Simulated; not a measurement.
# Y2SiO: what a guessed cell relaxes into, part 3 of 3

Aim: relax a trial structure of Y2SiO and see where it ends.

DFT PBE, scalar-relativistic, plane waves, PAW. Earlier steps stand in the parts before.

## Step 5: Spin check on a coarse mesh

Input file input.yaml:

```yaml
crystal:
  lattice:
    - [4.6439879056, 0.0, 0.0]
    - [0.0, 4.6439879056, 0.0]
    - [0.0, 0.0, 3.8707619161]
  atoms:
    - { symbol: "Y", position: [0.0, 0.5, 0.456514778] }
    - { symbol: "Y", position: [0.5, 0.0, 0.543485222] }
    - { symbol: Si, position: [0.0, 0.0, 0.0] }
    - { symbol: O, position: [0.5, 0.5, 0.5], spin: 1.0 }
basis:
  ecutwfc: 420
kpoints:
  mp_grid: { grid: [4, 4, 4] }
hamiltonian:
  xc: pbe
scf:
  occupations: { method: gaussian, width: 0.1 }
  lower_state_search: "off"
output:
  forces: true
  stress: true
  eigenvalues: true
  populations: true
magnetization:
  spin_polarized: true
```

On the command line:

```sh
dft run input.yaml --threads 1 --pin off --max-ram 2560MiB --backend cpu --events-out ev --progress --plain --runs-dir out
```

The program printed, shortened:

```text
[...]
SCF converged after 16 iterations
Magnetization: 0.0000 μB (16.0000 up, 16.0000 down)
Absolute magnetization: 0.0000 μB (∫|ρ↑−ρ↓|, with the PAW one-centre terms)
Spin contamination: 0.0000 ħ² per cell (⟨S²⟩ above its minimum at these occupations)
[...]
        0.000000      -0.232663       0.000000
       -0.000000       0.000000       0.151353
  P = ⅓ Tr σ = -0.1047 GPa (-1.047 kbar)
--- Band table (eV; the first three rows and the last of 36) ---
[... band rows left out ...]
[...]
--- Löwdin populations: 4 sites ---
  site symbol       q [e]    m [muB]
     0      Y     10.2909     0.0000
     1      Y     10.2909     0.0000
     2     Si      4.6538    -0.0000
     3      O      6.6684    -0.0000
  spilling = 0.002999 (of n_electrons = 32.000000)
```

Run time: 21 s. Hardware: 1 thread of AMD EPYC (Zen 3), shared host; peak memory 0.36 GiB.

Per atom:

| atom | Löwdin electrons |
| --- | --- |
| Y1 | 10.29 |
| Y2 | 10.29 |
| Si3 | 4.65 |
| O4 | 6.67 |

The same cell is solved with trial moments on O. The largest site moment that stays is 0.00 μB and the cell's total 0.00 μB. The workflow keeps spin only above 0.25 μB on a site, so the next run goes without spin.

## Step 6: Full relaxation

The end of the coarse run is made exact in the group found at a tolerance of 0.06 Å and reduced to its primitive cell.

Input file input.yaml:

```yaml
crystal:
  lattice:
    - [4.6439879056, 0.0, 0.0]
    - [0.0, 4.6439879056, 0.0]
    - [0.0, 0.0, 3.8707619161]
  atoms:
    - { symbol: "Y", position: [0.0, 0.5, 0.456514778] }
    - { symbol: "Y", position: [0.5, 0.0, 0.543485222] }
    - { symbol: Si, position: [0.0, 0.0, 0.0] }
    - { symbol: O, position: [0.5, 0.5, 0.5] }
basis:
  ecutwfc: 420
kpoints:
  mp_grid: { grid: [10, 10, 12] }
hamiltonian:
  xc: pbe
scf:
  occupations: { method: gaussian, width: 0.1 }
output:
  forces: true
  stress: true
  eigenvalues: true
relax:
  adjacent_minimum: "off"
  f_tol: 0.01
  max_steps: 80
  cell: { stress_tol: 0.05 }
```

On the command line:

```sh
dft run input.yaml --threads 1 --pin off --max-ram 2560MiB --backend cpu --events-out ev --progress --plain --runs-dir out
```

The program printed, shortened:

```text
Warning: RAYON_NUM_THREADS=1 ignored (pool sized by the plan → 1); use --threads N
[...]
[... 5 set-up lines as earlier in the session ...]
[...]
Crystal: 4 atoms, lattice volume = 83.479 Å³
[...]
  cell:  # Å, volume = 83.3510 Å³
    - [4.6464494492080926, 0.0, -1.2278819339242193e-33]
    - [0.0, 4.6464494492080926, 0.0]
    - [-1.023439062270129e-33, 0.0, 3.860722316255864]
  atoms:
    - { symbol: Y, position: [1.036786692566982e-34, 0.5, 0.45703051937291167] }
    - { symbol: Y, position: [0.5, 0.0, 0.5429694806270883] }
    - { symbol: Si, position: [1.036786692566982e-34, 0.0, 4.118046071574423e-84] }
    - { symbol: O, position: [0.5, 0.5, 0.49999999999999994] }
```

Wall time 2.7 min (1 thread of AMD EPYC (Zen 3), shared host); peak memory 0.52 GiB.

Step by step:

| step | energy from step 1 (eV/cell) | largest force component (eV/Å) | pressure (GPa) | volume (Å³) |
| --- | --- | --- | --- | --- |
| 1 | 0.0000 | 0.0028 | -0.04 | 83.48 |
| 2 | -0.0003 | 0.0102 | 0.08 | 83.23 |
| 3 | -0.0003 | 0.0058 | 0.01 | 83.35 |
| 4 | -0.0002 | 0.0058 | 0.01 | 83.35 |

Step 1 is the start. Step 4 repeats the geometry before it on a plane-wave basis chosen anew for that cell, so its energy need not be comparable with the rows above.

|  | before | after | change |
| --- | --- | --- | --- |
| a (Å) | 4.644 | 4.646 | +0.1 % |
| b (Å) | 4.644 | 4.646 | +0.1 % |
| c (Å) | 3.871 | 3.861 | -0.3 % |
| volume (Å³/atom) | 20.87 | 20.84 | -0.2 % |
| shortest distance (Å) | 2.328 | 2.329 | 0.0 % |
| space group (0.01 Å) | P-4m2 | P-4m2 | same |

Forces and stress were held to the start's 8 operations: a distortion of lower symmetry was not tested.

## Step 7: Variant: hubbard.sites [{species: Y, l: d, u_eff: 3.0}], hubbard.double_counting fll

Input file input.yaml:

```yaml
crystal:
  lattice:
    - [4.6464494492, 0.0, 0.0]
    - [0.0, 4.6464494492, 0.0]
    - [0.0, 0.0, 3.8607223163]
  atoms:
    - { symbol: "Y", position: [0.0, 0.5, 0.4570305194] }
    - { symbol: "Y", position: [0.5, 0.0, 0.5429694806] }
    - { symbol: Si, position: [0.0, 0.0, 0.0] }
    - { symbol: O, position: [0.5, 0.5, 0.5] }
basis:
  ecutwfc: 420
kpoints:
  mp_grid: { grid: [10, 10, 12] }
hamiltonian:
  xc: pbe
  hubbard: { sites: [{ species: "Y", l: d, u_eff: 3.0 }], double_counting: fll }
scf:
  occupations: { method: gaussian, width: 0.1 }
output:
  forces: true
  eigenvalues: true
  stress: true
```

On the command line:

```sh
dft run input.yaml --threads 1 --pin off --max-ram 2560MiB --backend cpu --events-out ev --progress --plain --runs-dir out
```

The program printed, shortened:

```text
Warning: RAYON_NUM_THREADS=1 ignored (pool sized by the plan → 1); use --threads N
Y: projections on atomic orbitals take those of the free atom [Ar 3d10] 4s2 4p6 4d1 5s2, of charge +0.00 (hamiltonian.pseudopotentials.projection_atoms); the dataset's partial waves leave at most 3.7e-6 of an orbital's norm unspanned inside its sphere
[...]
--- Stress (GPa, compression-positive) ---
        4.417128       0.000000       0.000000
        0.000000       4.417128       0.000000
        0.000000       0.000000       3.244121
  P = ⅓ Tr σ = 4.0261 GPa (40.261 kbar)
--- Band table (eV; the first three rows and the last of 147) ---
  k-point 0: bands = ["-33.3970", "-33.2589", "-13.6782", "-13.6782", "-13.2886", "-13.1689", "-13.1154", "-13.1154", "-8.3468", "1.8804", "6.3877", "6.3877", "6.8819", "9.6402", "9.8566", "9.8566", "10.2212", "10.6056", "11.5015", "11.9925"]
[...]
Occupation matrices written to <dir>
```

It took 57 s on 1 thread of AMD EPYC (Zen 3), shared host; peak memory 0.65 GiB.

| run | ending | energy change | pressure (GPa) | gap (eV) | force (eV/Å) | cycles | time |
| --- | --- | --- | --- | --- | --- | --- | --- |
| step 6 | converged | 0 | 0.0 | 0.00 | 0.01 | - | 2.7 min |
| variant | converged | +1.08 eV/atom (U changed: no physical gain or loss) | 4.0 | 0.25 | 0.05 | 10 | 57 s |

Changing the Hubbard U moves the energy by +1.08 eV/atom, and the pressure goes from 0.0 to 4.0 GPa, a gap of 0.25 eV opens on the mesh and the largest force goes from 0.01 to 0.05 eV/Å. The U term adds an energy of its own, so the shift says nothing about which run is better. U shifts the shell's levels, filled ones down and empty ones up, which widens the gap here.

## Step 8: Results

This closing draws on all 3 parts. Changes of volume or cell count from the first structure of part 1.

| quantity | value |
| --- | --- |
| symmetry at the end (tolerance 0.05 Å) | space group P-4m2 (No. 115) |
| conventional cell | a = 4.646 Å, b = 4.646 Å, c = 3.861 Å, α = 90.00°, β = 90.00°, γ = 90.00° |
| volume | 20.84 Å³/atom |
| energy over the elements (uncorrected; H, N, O, F and Cl as molecules) | -1.75 eV/atom |
| gap on the mesh | none (metal) |

The space group P-4m2 (No. 115) is kept, and the volume per atom grows by 9.2 % from the first guess. A negative formation energy is needed for stability but isn't enough; other structures and compounds were not set against it here. No finished test with a distortion of lower symmetry is shown, so the end may be a saddle point. Other magnetic orders were not searched.
